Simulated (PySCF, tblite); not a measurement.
# C5H11BO2Se: geometry, infrared bands and NMR shifts

Aim: predict the infrared bands and NMR shifts of C5H11BO2Se (`C=C(CB(O)O)[Se]CC`).

Computed with tblite 0.8.0 and PySCF 2.14.0, with density-fitted response routines of our own, on a single molecule in the gas phase. Atoms are numbered from 0 throughout.

## Step 1: The starting structure

20 atoms, charge 0, multiplicity 1; geometry from: force field or distance geometry start.

Bonds of the start (Å): C0–C1 1.34, C1–C2 1.46, C2–B3 1.58, B3–O4 1.44, B3–O5 1.47, C1–Se6 1.92, Se6–C7 1.93, C7–C8 1.50, C0–H9 1.07, C0–H10 1.10, C2–H11 1.13, C2–H12 1.10, O4–H13 0.99, O5–H14 0.97, C7–H15 1.10, C7–H16 1.11, C8–H17 1.12, C8–H18 1.12, C8–H19 1.10.

## Step 2: Optimising the geometry with GFN2-xTB

Job settings and geometry (Å):

```
{"job": {"kind": "relax", "xc": "GFN2-xTB", "basis": "xTB"}, "charge": 0, "multiplicity": 1}
C     -0.342000    -1.845300    -0.574300
C     -0.605000    -0.529300    -0.610700
C     -1.877900    -0.067700    -1.169100
B     -2.782800     0.752200    -0.160100
O     -2.666100     2.188900    -0.064900
O     -3.307300     0.057000     1.023100
Se     0.675000     0.727100     0.079100
C      2.415300    -0.105500     0.043700
C      3.531300     0.784600     0.497300
H      0.591500    -2.145700    -0.145800
H     -1.070500    -2.571700    -0.961100
H     -2.466000    -0.984400    -1.459200
H     -1.779000     0.527200    -2.083700
H     -3.431300     2.620700     0.395600
H     -3.549600    -0.845400     0.774100
H      2.667200    -0.445700    -0.966200
H      2.417200    -1.005200     0.693500
H      3.573100     0.807700     1.616500
H      4.491200     0.298000     0.193000
H      3.510700     1.793000     0.057000
```

On the command line:

```bash
> OMP_NUM_THREADS=1 python probes_run.py task.json out
```

The driver reads the jobs from task.json and runs them one after another.

Output:

```text
step      E/eV     max force
  0    -785.36284    3.903
  1    -785.87825    1.743
  2    -786.05379    1.443
  3    -786.13288    0.944
  4    -786.20684    0.596
  5    -786.24257    0.633
  6    -786.27700    0.705
  7    -786.30531    0.548
  8    -786.32934    0.397
  9    -786.34536    0.336
 10    -786.35669    0.254
 11    -786.36327    0.182
 12    -786.36882    0.181
 13    -786.37519    0.212
 14    -786.38173    0.245
 15    -786.38668    0.171
 16    -786.39032    0.142
 17    -786.39352    0.154
 18    -786.39690    0.151
 19    -786.39934    0.101
 20    -786.40122    0.093
 21    -786.40305    0.112
 22    -786.40537    0.128
 23    -786.40788    0.110
 24    -786.41003    0.117
 25    -786.41161    0.095
 26    -786.41279    0.107
 27    -786.41373    0.074
 28    -786.41455    0.067
 29    -786.41540    0.068
 30    -786.41645    0.097
 31    -786.41774    0.113
 32    -786.41914    0.097
 33    -786.42059    0.092
 34    -786.42211    0.116
 35    -786.42383    0.126
 36    -786.42572    0.108
 37    -786.42755    0.145
 38    -786.42923    0.141
 39    -786.43075    0.111
 40    -786.43197    0.086
 41    -786.43280    0.062
 42    -786.43342    0.069
 43    -786.43412    0.077
 44    -786.43499    0.087
 45    -786.43579    0.069
 46    -786.43634    0.057
 47    -786.43676    0.063
 48    -786.43723    0.078
 49    -786.43815    0.061
 50    -786.43864    0.064
 51    -786.43913    0.066
 52    -786.43960    0.066
 53    -786.44027    0.078
 54    -786.44090    0.055
 55    -786.44139    0.048
 56    -786.44188    0.055
 57    -786.44270    0.081
 58    -786.44413    0.122
 59    -786.44618    0.125
 60    -786.44847    0.132
 61    -786.45085    0.118
 62    -786.45302    0.148
 63    -786.45539    0.149
 64    -786.45727    0.159
 65    -786.45902    0.077
 66    -786.45983    0.094
 67    -786.46059    0.082
 68    -786.46193    0.073
 69    -786.46294    0.063
 70    -786.46337    0.076
 71    -786.46378    0.050
 72    -786.46436    0.053
 73    -786.46502    0.073
 74    -786.46549    0.060
 75    -786.46596    0.050
 76    -786.46662    0.056
 77    -786.46719    0.047
 78    -786.46767    0.048
 79    -786.46816    0.051
 80    -786.46888    0.072
 81    -786.46987    0.089
 82    -786.47083    0.073
 83    -786.47147    0.056
 84    -786.47194    0.056
 85    -786.47255    0.058
 86    -786.47347    0.069
 87    -786.47457    0.073
 88    -786.47559    0.081
 89    -786.47656    0.084
 90    -786.47754    0.109
 91    -786.47855    0.088
 92    -786.47946    0.070
 93    -786.48017    0.056
 94    -786.48053    0.072
 95    -786.48105    0.061
 96    -786.48175    0.046
 97    -786.48225    0.036
 98    -786.48257    0.044
 99    -786.48295    0.055
100    -786.48349    0.070
101    -786.48423    0.106
102    -786.48508    0.072
103    -786.48610    0.093
104    -786.48723    0.086
105    -786.48869    0.085
106    -786.49028    0.123
107    -786.49190    0.133
108    -786.49345    0.115
109    -786.49501    0.088
110    -786.49595    0.137
111    -786.49715    0.106
112    -786.49815    0.091
113    -786.50040    0.138
114    -786.50164    0.138
115    -786.50322    0.128
116    -786.50505    0.244
117    -786.50700    0.201
118    -786.50871    0.074
119    -786.51006    0.134
120    -786.51146    0.131
121    -786.51349    0.108
122    -786.51398    0.055
123    -786.51437    0.045
124    -786.51494    0.044
125    -786.51517    0.062
126    -786.51559    0.055
127    -786.51608    0.051
128    -786.51651    0.073
129    -786.51695    0.062
130    -786.51751    0.062
131    -786.51796    0.055
132    -786.51840    0.045
133    -786.51888    0.062
134    -786.51948    0.092
135    -786.52015    0.082
136    -786.52076    0.062
137    -786.52129    0.050
138    -786.52176    0.066
139    -786.52226    0.073
140    -786.52282    0.061
141    -786.52356    0.050
142    -786.52412    0.049
143    -786.52483    0.065
144    -786.52543    0.051
145    -786.52582    0.056
146    -786.52604    0.049
147    -786.52624    0.049
148    -786.52649    0.045
149    -786.52672    0.027
150    -786.52685    0.027
151    -786.52698    0.030
152    -786.52715    0.032
153    -786.52733    0.027
154    -786.52749    0.026
155    -786.52760    0.020
156    -786.52771    0.022
157    -786.52784    0.024
158    -786.52799    0.030
159    -786.52816    0.028
160    -786.52833    0.028
161    -786.52858    0.035
162    -786.52894    0.049
163    -786.52941    0.071
164    -786.52991    0.076
165    -786.53042    0.045
166    -786.53084    0.090
167    -786.53142    0.053
168    -786.53201    0.070
169    -786.53304    0.096
170    -786.53344    0.055
171    -786.53407    0.048
172    -786.53447    0.135
173    -786.53493    0.046
174    -786.53514    0.036
175    -786.53555    0.041
176    -786.53586    0.039
177    -786.53605    0.067
178    -786.53619    0.039
179    -786.53640    0.036
180    -786.53659    0.057
181    -786.53683    0.028
182    -786.53711    0.024
183    -786.53727    0.024
184    -786.53740    0.024
185    -786.53758    0.039
186    -786.53775    0.029
187    -786.53787    0.025
188    -786.53791    0.016
189    -786.53795    0.014
190    -786.53800    0.014
191    -786.53806    0.016
192    -786.53813    0.017
193    -786.53820    0.019
194    -786.53828    0.021
195    -786.53834    0.021
196    -786.53841    0.015
197    -786.53847    0.031
198    -786.53853    0.021
199    -786.53858    0.021
200    -786.53865    0.018
201    -786.53872    0.021
202    -786.53880    0.022
203    -786.53888    0.023
204    -786.53897    0.022
205    -786.53907    0.021
206    -786.53918    0.018
207    -786.53930    0.029
208    -786.53941    0.028
209    -786.53951    0.018
210    -786.53957    0.013
211    -786.53961    0.014
212    -786.53964    0.015
213    -786.53966    0.011
214    -786.53967    0.005
```

Relaxation path: (not every step is listed)

```tsv
step	energy from step 0 (eV)	largest force (eV/Å)
0	0.0000	3.9029
1	-0.5154	1.7426
2	-0.6910	1.4432
3	-0.7700	0.9437
4	-0.8440	0.5964
5	-0.8797	0.6326
6	-0.9142	0.7050
7	-0.9425	0.5485
8	-0.9665	0.3969
28	-1.0517	0.0669
48	-1.0744	0.0776
68	-1.0991	0.0732
88	-1.1128	0.0814
108	-1.1306	0.1148
128	-1.1537	0.0728
148	-1.1636	0.0450
168	-1.1692	0.0697
188	-1.1751	0.0162
208	-1.1766	0.0281
209	-1.1767	0.0179
210	-1.1767	0.0135
211	-1.1768	0.0145
212	-1.1768	0.0148
213	-1.1768	0.0108
214	-1.1768	0.0054
```

Close pairs (by a distance rule), those that changed most:

```tsv
bond	before (Å)	after (Å)	change (Å)
B3–O5	1.469	1.356	-0.113
B3–O4	1.445	1.344	-0.100
Se6–C7	1.930	1.989	+0.060
C2–H11	1.127	1.092	-0.035
C1–C2	1.465	1.499	+0.034
O4–H13	0.992	0.958	-0.034
C8–H17	1.120	1.089	-0.031
C8–H18	1.118	1.089	-0.029
```

The final coordinates are the input of the step that follows.

## Step 3: Infrared spectrum with GFN2-xTB

Job settings and geometry (Å):

```
{"job": {"kind": "ir", "xc": "GFN2-xTB", "basis": "xTB"}, "charge": 0, "multiplicity": 1}
C     -0.160403    -1.956789    -0.435487
C     -0.533908    -0.685466    -0.435718
C     -1.819345    -0.199203    -1.034115
B     -2.692815     0.654227     0.007184
O     -2.012477     1.439282     0.860574
O     -4.048131     0.652179     0.061388
Se     0.553641     0.695854     0.341758
C      2.350446    -0.120971     0.093455
C      3.425766     0.939642     0.234032
H      0.754279    -2.295645     0.017993
H     -0.771194    -2.717028    -0.895918
H     -2.367944    -1.048665    -1.447640
H     -1.571359     0.464961    -1.868902
H     -2.531191     1.960181     1.474562
H     -4.508698     0.083626    -0.552430
H      2.365746    -0.571639    -0.899075
H      2.479659    -0.900375     0.846061
H      3.374444     1.406433     1.216813
H      4.412166     0.494952     0.111440
H      3.296171     1.715124    -0.518405
```

Output:

```text
mode    cm-1     km/mol
  1      23.8      2.70
  2      48.9      0.29
  3      62.3      0.49
  4      90.1      0.60
  5     121.9      0.40
  6     159.7      8.27
  7     213.9      0.21
  8     225.3      1.57
  9     264.3      0.60
 10     324.6      5.71
 11     346.2      0.99
 12     397.4      8.27
 13     426.3      2.87
 14     521.3      7.25
 15     530.9      6.63
 16     542.7     63.18
 17     545.0     34.47
 18     619.9    242.51
 19     659.8      4.68
 20     772.9      3.85
 21     780.5     33.05
 22     843.6     63.49
 23     851.9     13.65
 24     933.8    100.57
 25     947.2     26.69
 26     953.9    156.79
 27     976.8      0.13
 28    1004.3      2.08
 29    1074.0      0.09
 30    1087.3      8.20
 31    1156.5     53.70
 32    1208.9    250.84
 33    1217.5     30.16
 34    1225.4     32.73
 35    1257.6    262.06
 36    1316.7    367.14
 37    1403.8      6.43
 38    1405.8      4.37
 39    1450.2      2.73
 40    1453.9      3.54
 41    1487.5      4.74
 42    1493.8      2.13
 43    1666.3     59.23
 44    2932.0     26.26
 45    2956.2     23.64
 46    2966.8     56.19
 47    2971.9     13.58
 48    3013.5     45.61
 49    3018.4     28.99
 50    3029.2     17.29
 51    3082.8     37.64
 52    3127.3     29.98
 53    3606.2     20.30
 54    3658.5     18.63
```

The strongest bands and the atoms that carry them (share of the mass-weighted mode):

```tsv
cm⁻¹	km/mol	atoms
543	63.2	H14 73 %
620	242.5	H13 74 %, O4 10 %
844	63.5	C2 26 %, H11 19 %, H12 13 %, H10 12 %
934	100.6	H14 36 %, H13 30 %
954	156.8	H14 42 %, O4 14 %, H13 11 %
1209	250.8	B3 32 %, H11 30 %, H12 13 %, O5 12 %
1258	262.1	B3 41 %, C2 18 %, H11 16 %
1317	367.1	B3 62 %, O4 14 %
```

## Step 4: NMR shieldings: PBE0/pcSseg-1

Settings changed since step 3:

```diff
@@ -1,2 +1,2 @@
-{"job": {"kind": "ir", "xc": "GFN2-xTB", "basis": "xTB"}, "charge": 0, "multiplicity": 1}
+{"job": {"kind": "nmr", "xc": "PBE0", "basis": "pcSseg-1"}, "charge": 0, "multiplicity": 1}
 C     -0.160403    -1.956789    -0.435487
```

Method: GIAO PBE0/pcSseg-1 NMR shielding, non-relativistic, gas phase.

Output:

```text
coarse grid: 75968 points
cycle   1  E = -2772.9128820590  dE =  9.231e-02  |g| = 1.114e+00  |ddm| = 4.104e+00
cycle   2  E = -2772.8084658393  dE =  1.044e-01  |g| = 1.262e+00  |ddm| = 1.429e+00
cycle   3  E = -2773.0733135320  dE = -2.648e-01  |g| = 1.899e-01  |ddm| = 9.330e-01
cycle   4  E = -2773.0789830003  dE = -5.669e-03  |g| = 5.468e-02  |ddm| = 1.563e-01
cycle   5  E = -2773.0795475083  dE = -5.645e-04  |g| = 2.022e-02  |ddm| = 5.998e-02
cycle   6  E = -2773.0796443926  dE = -9.688e-05  |g| = 5.612e-03  |ddm| = 1.988e-02
cycle   7  E = -2773.0796515227  dE = -7.130e-06  |g| = 1.293e-03  |ddm| = 5.187e-03
final grid: 161832 points
cycle   8  E = -2773.0796586291  dE =  4.838e-07  |g| = 2.002e-03  |ddm| = 4.080e-03
cycle   9  E = -2773.0796569037  dE =  1.725e-06  |g| = 3.401e-03  |ddm| = 5.274e-03
cycle  10  E = -2773.0796596093  dE = -2.706e-06  |g| = 3.037e-04  |ddm| = 3.131e-03
cycle  11  E = -2773.0796596324  dE = -2.317e-08  |g| = 6.346e-05  |ddm| = 3.218e-04
cycle  12  E = -2773.0796596331  dE = -7.190e-10  |g| = 1.081e-05  |ddm| = 5.450e-05
converged SCF energy = -2773.0796596331

GIAO shielding tensors (ppm)
atom      isotropic    diamagn.    paramagn.     s11        s22        s33       span
  0 C       72.208     254.047    -181.839    -28.430     96.529    148.525    176.955
  1 C       23.169     262.066    -238.897    -83.925     21.022    132.410    216.335
  2 C      154.405     253.320     -98.915    136.654    145.878    180.684     44.030
  3 B       72.769     192.466    -119.698     59.604     66.765     91.937     32.333
  4 O      209.758     392.803    -183.045    124.302    236.846    268.127    143.825
  5 O      209.654     381.122    -171.468     99.824    260.301    268.837    169.013
  6 Se    1434.396    3000.666   -1566.270   1065.856   1268.910   1968.423    902.567
  7 C      152.126     251.760     -99.633    123.168    160.634    172.578     49.410
  8 C      172.559     245.201     -72.641    159.538    169.436    188.705     29.167
  9 H       26.928      34.170      -7.242     23.261     24.567     32.957      9.696
 10 H       26.297      32.176      -5.878     23.263     24.617     31.013      7.750
 11 H       29.966      32.868      -2.902     25.602     29.483     34.814      9.212
 12 H       29.347      31.296      -1.949     25.217     28.718     34.107      8.890
 13 H       27.568      29.804      -2.235     21.167     23.399     38.139     16.972
 14 H       27.646      29.840      -2.195     21.416     24.445     37.075     15.659
 15 H       29.384      33.640      -4.257     23.959     29.108     35.083     11.124
 16 H       28.781      33.299      -4.518     22.776     28.341     35.225     12.449
 17 H       30.425      29.251       1.174     25.407     29.100     36.767     11.361
 18 H       30.219      26.357       3.862     25.009     27.062     38.586     13.577
 19 H       30.382      29.335       1.046     25.373     29.357     36.414     11.041
```

Wall time 2.5 min (1 thread of Intel Xeon at 2.50GHz, shared host); peak memory 1 GiB.

Shifts follow as δ = σ(reference) − σ, with reference shieldings (ppm) from runs at the same level and on the same kind of geometry: ¹H TMS 31.72, ¹³C TMS 186.9, ¹⁷O H2O 336.1, ¹¹B BF3·OEt2 100.1, ⁷⁷Se Me2Se 1758. The references are single molecules in the gas phase, so shifts against H2O, NH3, PH3, H3PO4 or CFCl3 are not on the usual liquid scales and can be off by tens of ppm. Atoms listed in one row are averaged.

```tsv
atoms	environment	σ (ppm)	δ (ppm)
C1	fully substituted alkene carbon	23.2	163.8
C0	terminal =CH2 carbon	72.2	114.7
C7	sp3 CH2 bonded to Se	152.1	34.8
C2	allylic sp3 CH2 bonded to B	154.4	32.5
C8	methyl carbon	172.6	14.4
H10	hydrogen on a terminal =CH2 carbon	26.30	5.42
H9	hydrogen on a terminal =CH2 carbon	26.93	4.79
H13, H14	hydrogen on an oxygen bonded to B	27.61	4.11
H15, H16	hydrogen on an sp3 CH2 bonded to Se	29.08	2.63
H11, H12	hydrogen on an allylic sp3 CH2 bonded to B	29.66	2.06
H17, H18, H19	hydrogen on a methyl carbon	30.34	1.38
B3	boron bonded to C, 2 O	72.8	27.3
O4, O5	oxygen bonded to B, H	209.7	126.4
Se6	selenium bonded to 2 C	1434	324
```

The run also stored atomic charges by several schemes (e):

```tsv
atoms	Mulliken	IAO	Hirshfeld	ESP fit
C0	-0.06	-0.36	-0.14	-0.48
C1	-0.43	-0.09	-0.02	0.12
C2	-0.34	-0.44	-0.15	-0.38
B3	0.60	0.52	0.25	0.68
O4, O5	-0.41	-0.54	-0.25	-0.65
Se6	0.02	0.17	0.05	-0.24
C7	-0.36	-0.37	-0.09	0.13
C8	-0.25	-0.42	-0.12	-0.39
```

Mayer bond orders: C0–C1 1.91, C1–C2 1.02, C2–B3 0.91, B3–O4 1.22, B3–O5 1.24, C1–Se6 1.04, Se6–C7 1.00, C7–C8 1.05.

The fields below are evaluated on a grid from the run's orbitals.

Frontier orbitals at PBE0/pcSseg-1, with the share of their density that lies nearest to each atom:

```tsv
orbital	energy (eV)	lies on
HOMO	-5.60	Se6 65 %; C0 14 %
LUMO	0.43	C1 28 %; C0 20 %; Se6 11 %
```

ELF in a plane through or near 8 of the atoms.

Ten even steps from ' ' (0.00) to '@' (1.00):
```
                                                        
                                                        
                              ..                        
                            ++@@@@--                    
                        ....%%@@@@**                    
                      ::++++%%@@@@..                    
                  ..  ..****--++::  --##::              
                --**==  ::**@@##::--%%@@--              
        ++==    ++####....==::++##++**==    --==        
      ##@@@@**--++%%==**==####==##**%%==..==@@%%==      
      %%@@@@@@**@@::##**::::##==--%%@@--++##@@@@--      
      ==@@@@++--**====::++**==..  ::--++%%--%%++        
        ..--%%%%**  ..++::::++  ++####::##%%%%++        
          ::%%@@**    **%%%%....%%%%##::..**##==        
            ==++..    ::++==  ..****++..  ..::          
                                ....::                  
                                                        
                                                        
                                                        
                                                        
```
The map spans 14.2 Å across and 10.7 Å up, centred on the molecule. Atoms in the plane (x, y in Å): C1 (0.6, 0.7), B3 (2.6, -0.8), O5 (4.0, -0.9), Se6 (-0.6, -0.8), C7 (-2.4, 0.2), C8 (-3.5, -0.8), H14 (4.5, -0.2), H18 (-4.4, -0.3).

log10 of the density (e/Å³) in the same plane.

Ten even steps from ' ' (-4.0) to '@' (2.2):
```
                                                        
                                                        
                        ....::::::..                    
                    ..::::--======--::                  
                  ....::--==++++++--::..                
              ..::::::--==++****++==--::....            
            ..::------==++******++======--::            
        ..::::--==++++==++******++++++==--::....        
      ::----====++****++++++##@@****++++==------..      
    ..--==++++++**@@**++++************++==++++==--..    
    ..--++**************##****++++************++--..    
    ..--++++**%%**++++**@@%%**++++++######%%##++--..    
    ..::==++******====******++++++********##**++--..    
      ..--==++++++--====++++====**##**++++++====::      
        ::----==--::----====--==++++++==------::..      
          ..::::::....::::::::::--====--::....          
            ......    ..........::::::::..              
                                                        
                                                        
                                                        
```
The map spans 14.2 Å across and 10.7 Å up, centred on the molecule. Atoms in the plane (x, y in Å): C1 (0.6, 0.7), B3 (2.6, -0.8), O5 (4.0, -0.9), Se6 (-0.6, -0.8), C7 (-2.4, 0.2), C8 (-3.5, -0.8), H14 (4.5, -0.2), H18 (-4.4, -0.3).

On the surface of density 0.002 e/bohr³ the electrostatic potential runs from -1.29 V near Se6 to 2.43 V near H14.

## Step 5: Summary of results

```
                                                               quantity                                   value
                              strongest single infrared mode (GFN2-xTB)                   1317 cm⁻¹, 367 km/mol
                                           zero-point energy (GFN2-xTB)                           97.9 kcal/mol
                                 ¹³C shifts against TMS (PBE0/pcSseg-1)      163.8, 114.7, 34.8, 32.5, 14.4 ppm
 ¹H shifts against TMS (PBE0/pcSseg-1, means over atoms taken as alike)  5.42, 4.79, 4.11, 2.63, 2.06, 1.38 ppm
                            ¹¹B shifts against BF3·OEt2 (PBE0/pcSseg-1)                                27.3 ppm
¹⁷O shifts against H2O (PBE0/pcSseg-1, means over atoms taken as alike)                               126.4 ppm
                              ⁷⁷Se shifts against Me2Se (PBE0/pcSseg-1)                                 324 ppm
                                  surface potential, least and greatest                      -1.29 V and 2.43 V
```

**Reading.** The optimisation took 214 steps and gained 1.177 eV; among the close pairs (by a distance rule), B3–O5 changed most, from 1.469 to 1.356 Å. All 54 modes are real, so the xTB geometry is a minimum. The strongest single mode, at 1317 cm⁻¹, moves mainly B3. Unscaled tight-binding wavenumbers are off by several per cent, some by more. Its intensities can rank the bands wrongly. C1 (fully substituted alkene carbon) lies farthest downfield among carbon, at 163.8 ppm; as expected for a trigonal carbon in a double bond. At PBE0/pcSseg-1: The widest tensor belongs to Se6: span 903 ppm, with a paramagnetic part of -1566 ppm. Spin-orbit coupling is left out, which matters for shieldings and couplings at and beside the heavy atoms.
